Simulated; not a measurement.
# TiRh3: what a guessed cell relaxes into, part 2 of 2

Aim: relax a trial structure of TiRh3 and see where it ends.

DFT PBE, scalar-relativistic, plane waves, PAW. The steps go on from the part before.

### 4 Spin check on a coarse mesh

Contents of input.yaml:

```yaml
crystal:
  lattice:
    - [4.4689553077, 0.0, 0.0]
    - [-2.2344776539, 3.8702288248, 0.0]
    - [0.0, 0.0, 4.5201363097]
  atoms:
    - { symbol: Ti, position: [0.0, 0.0, 0.5], spin: 1.0 }
    - { symbol: Rh, position: [0.0, 0.0, 0.0], spin: 1.0 }
    - { symbol: Rh, position: [0.3333333333, 0.6666666667, 0.5], spin: 1.0 }
    - { symbol: Rh, position: [0.6666666667, 0.3333333333, 0.5], spin: 1.0 }
basis:
  ecutwfc: 420
kpoints:
  mp_grid: { grid: [6, 6, 4] }
hamiltonian:
  xc: pbe
scf:
  occupations: { method: gaussian, width: 0.1 }
  lower_state_search: "off"
output:
  forces: true
  stress: true
  eigenvalues: true
  populations: true
magnetization:
  spin_polarized: true
```

Started as:

```console
> dft run input.yaml --threads 1 --pin off --max-ram 2560MiB --backend cpu --events-out ev --progress --plain --runs-dir out
```

What it wrote (excerpt; [...] marks lines left out):

```text
[...]
SCF converged after 18 iterations
Magnetization: 0.9970 μB (31.9985 up, 31.0015 down)
Absolute magnetization: 1.3028 μB (∫|ρ↑−ρ↓|, with the PAW one-centre terms)
Spin contamination: 0.0204 ħ² per cell (⟨S²⟩ above its minimum at these occupations)
Per-site moments (μB) at R_I (Å): [(-0.08789753396992032, 0.932278113875625), (0.1397892586464469, 0.932278113875625), (0.46489280917447384, 1.0643129268262563), (0.46489280917447345, 1.0643129268262563)]
Free energy (F): -21705.422572 eV
[...]
E sigma→0 (E₀):  -21705.410953 eV
Entropy (-TS):   -0.023238 eV (-5.810 meV/atom)
Fermi energy:    13.135099 eV
[...]
--- Forces (eV/Å), atoms counted from 1 ---
  atom   1  Ti    -0.00000000     0.00000000     0.00000000
  atom   2  Rh     0.00000000     0.00000000     0.00000000
  atom   3  Rh     0.00000000     0.00000000     0.00000000
  atom   4  Rh     0.00000000    -0.00000000     0.00000000
[...]
--- Stress (GPa, compression-positive) ---
        0.619151      -0.000000       0.000000
       -0.000000       0.619151       0.000000
        0.000000       0.000000      -0.028576
  P = ⅓ Tr σ = 0.4032 GPa (4.032 kbar)
--- Band table (eV; the first three rows and the last of 42) ---
[...]
--- Löwdin populations: 4 sites ---
  site symbol       q [e]    m [muB]
     0     Ti     11.5987    -0.1350
     1     Rh     17.0187     0.1514
     2     Rh     17.0714     0.4987
     3     Rh     17.0714     0.4987
  spilling = 0.003805 (of n_electrons = 63.000000)
```

It took 14 s on 1 thread of Intel Xeon Platinum 8259CL at 2.50GHz (Skylake/Cascade Lake), shared host; peak memory 0.48 GiB.

By site:

```
atom  moment in the atom's sphere (μB)  Löwdin electrons
 Ti1                             -0.09             11.60
 Rh2                              0.14             17.02
 Rh3                              0.46             17.07
 Rh4                              0.46             17.07
```

The Löwdin counts miss 0.24 of the 63 electrons, which the atomic orbitals do not span, so they are no charges.

The same cell is solved with trial moments on Rh and Ti. The largest site moment that stays is 0.46 μB and the cell's total 1.00 μB. The workflow keeps spin only above 0.25 μB on a site, so spin is kept from here on.

### 5 Full relaxation

The end of the coarse run is made exact in the group found at a tolerance of 0.06 Å and reduced to its primitive cell.

Contents of input.yaml:

```yaml
crystal:
  lattice:
    - [4.4689553077, 0.0, 0.0]
    - [-2.2344776539, 3.8702288248, 0.0]
    - [0.0, 0.0, 4.5201363097]
  atoms:
    - { symbol: Ti, position: [0.0, 0.0, 0.5] }
    - { symbol: Rh, position: [0.0, 0.0, 0.0], spin: 0.15 }
    - { symbol: Rh, position: [0.3333333333, 0.6666666667, 0.5], spin: 0.51 }
    - { symbol: Rh, position: [0.6666666667, 0.3333333333, 0.5], spin: 0.51 }
basis:
  ecutwfc: 420
kpoints:
  mp_grid: { grid: [12, 12, 10] }
hamiltonian:
  xc: pbe
scf:
  occupations: { method: gaussian, width: 0.1 }
output:
  forces: true
  stress: true
  eigenvalues: true
  populations: true
magnetization:
  spin_polarized: true
relax:
  adjacent_minimum: "off"
  f_tol: 0.01
  max_steps: 80
  cell: { stress_tol: 0.05 }
```

Started as:

```console
> dft run input.yaml --threads 1 --pin off --max-ram 2560MiB --backend cpu --events-out ev --progress --plain --runs-dir out
```

What it wrote (excerpt; [...] marks lines left out):

```text
Warning: RAYON_NUM_THREADS=1 ignored (pool sized by the plan → 1); use --threads N
[...]
Pseudopotentials: kind: paw
Pseudopotential: Ti, paw, valence charge 12, recommended cutoff 420 eV (normal), Ti.paw
Pseudopotential: Rh, paw, valence charge 17, recommended cutoff 420 eV (normal), Rh.paw
Functional definition: PBE
[...]
Crystal: 4 atoms, lattice volume = 78.180 Å³
Basis set: ecut = 420 eV, 1509 PW (Γ), exchange–correlation on 60×60×64 points (8 copies of the dense FFT grid, shifted against one another)
Bands: 39, of which v1, the nominal top of the filled ones, is band 32 counted from 1 (31 counted from 0)
Symmetry: 24 space group operations
Space group: P6/mmm (ITA 191), of the structure as read, at distance tolerance 4.3e-5 Å
Magnetic group: BNS 191.233 (UNI 1463), of the structure as read, at distance tolerance 4.3e-5 Å
k-points: 114 of 1440
[...]
Starting moments: Σ|m| = 1.17 μB on 3 of 4 sites
[...]
--- Band table (eV; the first three rows and the last of 228) ---
[...]
--- Relaxed structure (4 steps of the walk, 4 accepted, 1 SCFs on fresh bases) ---
  F+E_penalty+E_count = -21705.42242391 eV   max|allowed force component| = 7.401e-17 eV/Å   (the final SCF, on the basis selected at the relaxed cell)
  cell:  # Å, volume = 78.3470 Å³
    - [4.4756717667293415, 2.891091953672429e-11, 0.0]
    - [-2.2378358833897085, 3.876045448973935, 0.0]
    - [0.0, 0.0, 4.5162200872572535]
  atoms:
    - { symbol: Ti, position: [1.5211554409782712e-35, -1.4497918914760986e-36, 0.49999999999999994] }
    - { symbol: Rh, position: [-1.0919578272460093e-35, 2.709247975766818e-35, 0.0] }
    - { symbol: Rh, position: [0.33333333333333337, 0.6666666666666669, 0.49999999999999994] }
    - { symbol: Rh, position: [0.6666666666666667, 0.3333333333333333, 0.49999999999999994] }
--- Löwdin populations: 4 sites ---
  site symbol       q [e]    m [muB]
     0     Ti     11.5893    -0.1235
     1     Rh     17.0241     0.1327
     2     Rh     17.0733     0.4804
     3     Rh     17.0733     0.4804
  spilling = 0.003810 (of n_electrons = 63.000000)
```

Run time: 4.7 min. Hardware: 1 thread of Intel Xeon Platinum 8259CL at 2.50GHz (Skylake/Cascade Lake), shared host; peak memory 0.81 GiB.

Step by step:

```csv
step,energy from step 1 (eV/cell),largest force component (eV/Å),pressure (GPa),volume (Å³)
1,0.0000,0.0000,0.30,78.18
2,-0.0003,0.0000,-0.12,78.43
3,-0.0003,0.0000,-0.03,78.37
4,-0.0003,0.0000,0.00,78.35
5,-0.0004,0.0000,0.00,78.35
```

Step 1 is the start. Step 5 repeats the geometry before it on a plane-wave basis chosen anew for that cell, so its energy need not be comparable with the rows above.

|  | before | after | change |
| --- | --- | --- | --- |
| a (Å) | 4.469 | 4.476 | +0.2 % |
| b (Å) | 4.469 | 4.476 | +0.2 % |
| c (Å) | 4.520 | 4.516 | -0.1 % |
| volume (Å³/atom) | 19.54 | 19.59 | +0.2 % |
| shortest distance (Å) | 2.260 | 2.258 | -0.1 % |
| space group (0.01 Å) | P6/mmm | P6/mmm | same |

Forces and stress were held to the start's 24 operations: a distortion of lower symmetry was not tested.

Per atom:

```
atom  moment in the atom's sphere (μB)  Löwdin electrons
 Ti1                             -0.08             11.59
 Rh2                              0.12             17.02
 Rh3                              0.45             17.07
 Rh4                              0.45             17.07
```

The Löwdin counts miss 0.24 of the 63 electrons, which the atomic orbitals do not span, so they are no charges.

### 6 What came out

What follows sums up all 2 parts. Changes of volume or cell count from the first structure of part 1.

```
                              quantity                                                                       value
symmetry at the end (tolerance 0.05 Å)                                                space group P6/mmm (No. 191)
                     conventional cell  a = 4.476 Å, b = 4.476 Å, c = 4.516 Å, α = 90.00°, β = 90.00°, γ = 120.00°
                                volume                                                               19.59 Å³/atom
              energy over the elements                                                               +0.73 eV/atom
                       gap on the mesh                                                                none (metal)
                          total moment                                                                0.95 μB/cell
```

What this shows: The space group P6/mmm (No. 191) is kept, and the volume per atom grows by 16.0 % from the first guess. The formation energy is positive, so the separate elements lie lower. No finished test with a distortion of lower symmetry is shown, so the end may be a saddle point. Other magnetic orders were not searched.
